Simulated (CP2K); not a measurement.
**PBE/TZV2P-MOLOPT-PBE-GTH (core potential) run of C2H4AlFO (SMILES C=C[O][AlH][F])**

Aim: the energy change on altering one bond length of C2H4AlFO at PBE/TZV2P-MOLOPT-PBE-GTH (core potential), from 2 runs. 

Program for the calculation: CP2K 2026.2.

## Step 1: The molecule

C2H4AlFO: 9 atoms, total charge 0, spin state singlet. As SMILES, `C=C[O][AlH][F]`. Geometry: relaxed at PBE0-D4/def2-TZVP. This is one conformer, not always the lowest.

Bond lengths: C1–C2 1.325 Å, C2–O3 1.346 Å, O3–Al4 1.684 Å, Al4–F5 1.640 Å, C1–H6 1.083 Å, C1–H7 1.081 Å, C2–H8 1.090 Å, Al4–H9 1.565 Å. Angles: C1–C2–O3 123.2°, C2–O3–Al4 137.8°, O3–Al4–F5 116.4°, C1–C2–H8 121.1°, O3–C2–H8 115.7°, C2–C1–H6 121.4°, C2–C1–H7 119.7°, O3–Al4–H9 123.2°, F5–Al4–H9 120.5°, H6–C1–H7 119.0°.

## Step 2: The energy at PBE/TZV2P-MOLOPT-PBE-GTH (core potential)

calc.inp reads:

```
&GLOBAL
   PROJECT calc
   RUN_TYPE ENERGY
   PRINT_LEVEL MEDIUM
&END GLOBAL

&FORCE_EVAL
   METHOD Quickstep
   &DFT
      BASIS_SET_FILE_NAME BASIS_MOLOPT_UZH
      POTENTIAL_FILE_NAME POTENTIAL_UZH
      &QS
         METHOD GPW
         EPS_DEFAULT 1.0E-10
      &END QS
      # real-space grids
      &MGRID
         CUTOFF 400
         REL_CUTOFF 50
         NGRIDS 4
      &END MGRID
      # cluster boundary conditions
      &POISSON
         PERIODIC NONE
         POISSON_SOLVER MULTIPOLE
      &END POISSON
      &SCF
         SCF_GUESS ATOMIC
         EPS_SCF 1.0E-06
         MAX_SCF 50
         &OT
            MINIMIZER DIIS
            PRECONDITIONER FULL_ALL
         &END OT
         &OUTER_SCF
            EPS_SCF 1.0E-06
            MAX_SCF 10
         &END OUTER_SCF
      &END SCF
      &XC
         &XC_FUNCTIONAL PBE
         &END XC_FUNCTIONAL
      &END XC
      &PRINT
         &MOMENTS
            PERIODIC F
            REFERENCE COM
            MAX_MOMENT 1
         &END MOMENTS
         &MO_CUBES
            NLUMO 5
            NHOMO -1
            WRITE_CUBE F
         &END MO_CUBES
         &HIRSHFELD OFF
         &END HIRSHFELD
      &END PRINT
   &END DFT
   &SUBSYS
      &CELL
         ABC 12.6 9.1 11.4
         PERIODIC NONE
      &END CELL
      &COORD
         UNIT bohr
         C     -2.9517522    -0.6804904     2.0860687
         C     -1.3757206    -0.5912953     0.1426743
         O      0.9265327     0.4847148     0.2638058
         Al     3.4030188     0.9813348    -1.6720297
         F      5.8347184     2.4596675    -0.4440856
         H     -2.4522976     0.1233991     3.9005837
         H     -4.7766607    -1.5726301     1.8679943
         H     -1.8878364    -1.4042555    -1.6795886
         H      3.4474274     0.1118718    -4.4981151
      &END COORD
      &TOPOLOGY
         &CENTER_COORDINATES
         &END CENTER_COORDINATES
      &END TOPOLOGY
      &KIND C
         BASIS_SET TZV2P-MOLOPT-PBE-GTH-q4
         POTENTIAL GTH-PBE-q4
      &END KIND
      &KIND O
         BASIS_SET TZV2P-MOLOPT-PBE-GTH-q6
         POTENTIAL GTH-PBE-q6
      &END KIND
      &KIND Al
         BASIS_SET TZV2P-MOLOPT-PBE-GTH-q3
         POTENTIAL GTH-PBE-q3
      &END KIND
      &KIND F
         BASIS_SET TZV2P-MOLOPT-PBE-GTH-q7
         POTENTIAL GTH-PBE-q7
      &END KIND
      &KIND H
         BASIS_SET TZV2P-MOLOPT-PBE-GTH-q1
         POTENTIAL GTH-PBE-q1
      &END KIND
   &END SUBSYS
&END FORCE_EVAL
```

Run with:

```sh
$ OMP_NUM_THREADS=1 cp2k.psmp -i calc.inp -o calc.out
```

What it wrote:

```text
CP2K| version string:                                       CP2K version 2026.2
[...]
 GLOBAL| Method name                                                        CP2K
[...]
 GLOBAL| Run type                                                         ENERGY
[...]
 DFT| Spin restricted Kohn-Sham (RKS) calculation                            RKS
 DFT| Multiplicity                                                             1
[...]
 DFT| Charge                                                                   0
[...]
 FUNCTIONAL| PBE:
 QS| Method:                                                                 GPW
[...]
 QS| Density cutoff [a.u.]:                                                200.0
[...]
 QS| Relative density cutoff [a.u.]:                                        25.0
[...]
                             - Atoms:                                          9
[...]
                             - Spherical basis functions:                    201
[...]
 Number of electrons:                                                         28
[...]
     1 OT DIIS     0.15E+00    2.2     0.11027146       -54.0701938657 -5.41E+01
[...]
    24 OT DIIS     0.15E+00    2.2     0.00000084       -56.1420175563 -2.31E-10
  *** SCF run converged in    24 steps ***
[...]
  Overlap energy of the core charge distribution:               0.00000222351184
  Self energy of the core charge distribution:               -143.82536665213419
  Core Hamiltonian energy:                                     41.67710305446937
  Hartree energy:                                              59.91783274173637
  Exchange-correlation energy:                                -13.91158892383806
  Total energy:                                               -56.14201755625467
[...]
                     Mulliken Population Analysis
 #  Atom  Element  Kind  Atomic population                           Net charge
       1     C        1          3.997856                              0.002144
       2     C        1          3.545481                              0.454519
       3     O        2          6.698478                             -0.698478
       4     Al       3          2.023266                              0.976734
       5     F        4          7.483989                             -0.483989
       6     H        5          1.024533                             -0.024533
       7     H        5          1.032219                             -0.032219
       8     H        5          1.080255                             -0.080255
       9     H        5          1.113921                             -0.113921
 # Total charge                             28.000000                  0.000000
[...]
  Dipole moment [Debye]
    X= -0.8219578E+00 Y= -0.7830613E+00 Z= -0.1277284E+01  Total=      1.7088752
[...]
 HOMO - LUMO gap [eV] :    4.263137
 ENERGY| Total FORCE_EVAL ( QS ) energy [hartree]            -56.142017556254672
[...]
```

It took 58 s on 1 thread of Arm Neoverse V1, shared host; peak memory 1.1 GiB.

## Step 3: The distorted shape at the same level

molecule.xyz reads:

```xyz
9

C     -1.694140    -0.572784     0.623836
C     -0.860140    -0.525584    -0.404564
O      0.358160     0.043816    -0.340464
Al     1.668660     0.306616    -1.364864
F      2.955460     1.088916    -0.715064
H     -1.297700     0.065300     2.064100
H     -2.659840    -1.044884     0.508436
H     -1.131140    -0.955784    -1.368864
H      1.692160    -0.153484    -2.860364
```

molecule.inp reads:

```
&GLOBAL
  PROJECT molecule
  RUN_TYPE ENERGY
  PRINT_LEVEL MEDIUM
&END GLOBAL

&FORCE_EVAL
  METHOD QUICKSTEP
  &DFT
    BASIS_SET_FILE_NAME BASIS_MOLOPT_UZH
    POTENTIAL_FILE_NAME POTENTIAL_UZH
    &QS
      METHOD GPW
      EPS_DEFAULT 1.0E-10
    &END QS
    &MGRID
      CUTOFF 400
      REL_CUTOFF 50
      NGRIDS 4
    &END MGRID
    &POISSON
      PERIODIC NONE
      POISSON_SOLVER MULTIPOLE
    &END POISSON
    &SCF
      SCF_GUESS ATOMIC
      EPS_SCF 1.0E-06
      MAX_SCF 80
      ADDED_MOS 5
      &DIAGONALIZATION
        ALGORITHM STANDARD
      &END DIAGONALIZATION
      &MIXING
        METHOD PULAY_MIXING
        ALPHA 0.4
        NBUFFER 4
      &END MIXING
    &END SCF
    &XC
      &XC_FUNCTIONAL PBE
      &END XC_FUNCTIONAL
    &END XC
    &PRINT
      &MOMENTS
        PERIODIC F
        REFERENCE COM
        MAX_MOMENT 1
      &END MOMENTS
      &MO ON
        ENERGIES T
        OCCUPATION_NUMBERS T
        NDIGITS 6
        &EACH
          QS_SCF 0
        &END EACH
        ADD_LAST NUMERIC
      &END MO
      &HIRSHFELD OFF
      &END HIRSHFELD
    &END PRINT
  &END DFT
  &SUBSYS
    &CELL
      ABC 12.6 9.1 11.9
      PERIODIC NONE
    &END CELL
    &TOPOLOGY
      COORD_FILE_NAME molecule.xyz
      COORD_FILE_FORMAT XYZ
      &CENTER_COORDINATES
      &END CENTER_COORDINATES
    &END TOPOLOGY
    &KIND C
      BASIS_SET TZV2P-MOLOPT-PBE-GTH-q4
      POTENTIAL GTH-PBE-q4
    &END KIND
    &KIND O
      BASIS_SET TZV2P-MOLOPT-PBE-GTH-q6
      POTENTIAL GTH-PBE-q6
    &END KIND
    &KIND Al
      BASIS_SET TZV2P-MOLOPT-PBE-GTH-q3
      POTENTIAL GTH-PBE-q3
    &END KIND
    &KIND F
      BASIS_SET TZV2P-MOLOPT-PBE-GTH-q7
      POTENTIAL GTH-PBE-q7
    &END KIND
    &KIND H
      BASIS_SET TZV2P-MOLOPT-PBE-GTH-q1
      POTENTIAL GTH-PBE-q1
    &END KIND
  &END SUBSYS
&END FORCE_EVAL
```

Run with:

```sh
$ OMP_NUM_THREADS=1 cp2k.psmp -i molecule.inp > molecule.out 2>&1
```

What it wrote (excerpt; [...] marks lines left out):

```text
CP2K| version string:                                       CP2K version 2026.2
[...]
 GLOBAL| Method name                                                        CP2K
[...]
 GLOBAL| Run type                                                         ENERGY
[...]
 DFT| Spin restricted Kohn-Sham (RKS) calculation                            RKS
 DFT| Multiplicity                                                             1
[...]
 DFT| Charge                                                                   0
[...]
 FUNCTIONAL| PBE:
 QS| Method:                                                                 GPW
[...]
 QS| Density cutoff [a.u.]:                                                200.0
[...]
 QS| Relative density cutoff [a.u.]:                                        25.0
[...]
                             - Atoms:                                          9
[...]
                             - Spherical basis functions:                    201
[...]
 Number of electrons:                                                         28
[...]
     1 NoMix/Diag. 0.40E+00    2.0     1.64308770       -55.5628488751 -5.56E+01
[...]
    35 Pulay/Diag. 0.40E+00    2.5     0.00000093       -56.0673373566  3.17E-07
  *** SCF run converged in    35 steps ***
[...]
  Overlap energy of the core charge distribution:               0.00000183506390
  Self energy of the core charge distribution:               -143.82536665213419
  Core Hamiltonian energy:                                     41.35499361950591
  Hartree energy:                                              60.18232507181501
  Exchange-correlation energy:                                -13.77929123088266
  Total energy:                                               -56.06733735663204
[...]
                     Mulliken Population Analysis
 #  Atom  Element  Kind  Atomic population                           Net charge
       1     C        1          4.021496                             -0.021496
       2     C        1          3.615681                              0.384319
       3     O        2          6.683789                             -0.683789
       4     Al       3          2.029024                              0.970976
[...]
  Dipole moment [Debye]
    X= -0.8153777E+00 Y= -0.8871423E+00 Z= -0.1602404E+01  Total=      2.0048844
 ENERGY| Total FORCE_EVAL ( QS ) energy [hartree]            -56.067337356632038
[...]
```

Run time: 84 s. Hardware: 1 thread of Arm Neoverse V1, shared host; peak memory 1.5 GiB.

## Step 4: Results

At PBE/TZV2P-MOLOPT-PBE-GTH (core potential):

```
                                                         quantity         value
                                        first shape: total energy  -56.14202 Eh
                                       first shape: dipole moment        1.71 D
                                         first shape: HOMO energy      -5.79 eV
                                         first shape: LUMO energy      -1.53 eV
                                       first shape: HOMO–LUMO gap       4.26 eV
                                    distorted shape: total energy  -56.06734 Eh
                                   distorted shape: dipole moment        2.00 D
                                     distorted shape: HOMO energy      -5.89 eV
                                     distorted shape: LUMO energy      -1.57 eV
                                   distorted shape: HOMO–LUMO gap       4.32 eV
energy change with the C1–H6 bond stretched from 1.083 to 1.624 Å      2.032 eV
```

With the C1–H6 bond stretched from 1.083 to 1.624 Å the energy rises by 2.03 eV (196 kJ/mol). The first shape isn't relaxed at this level, so the change isn't measured from a minimum.
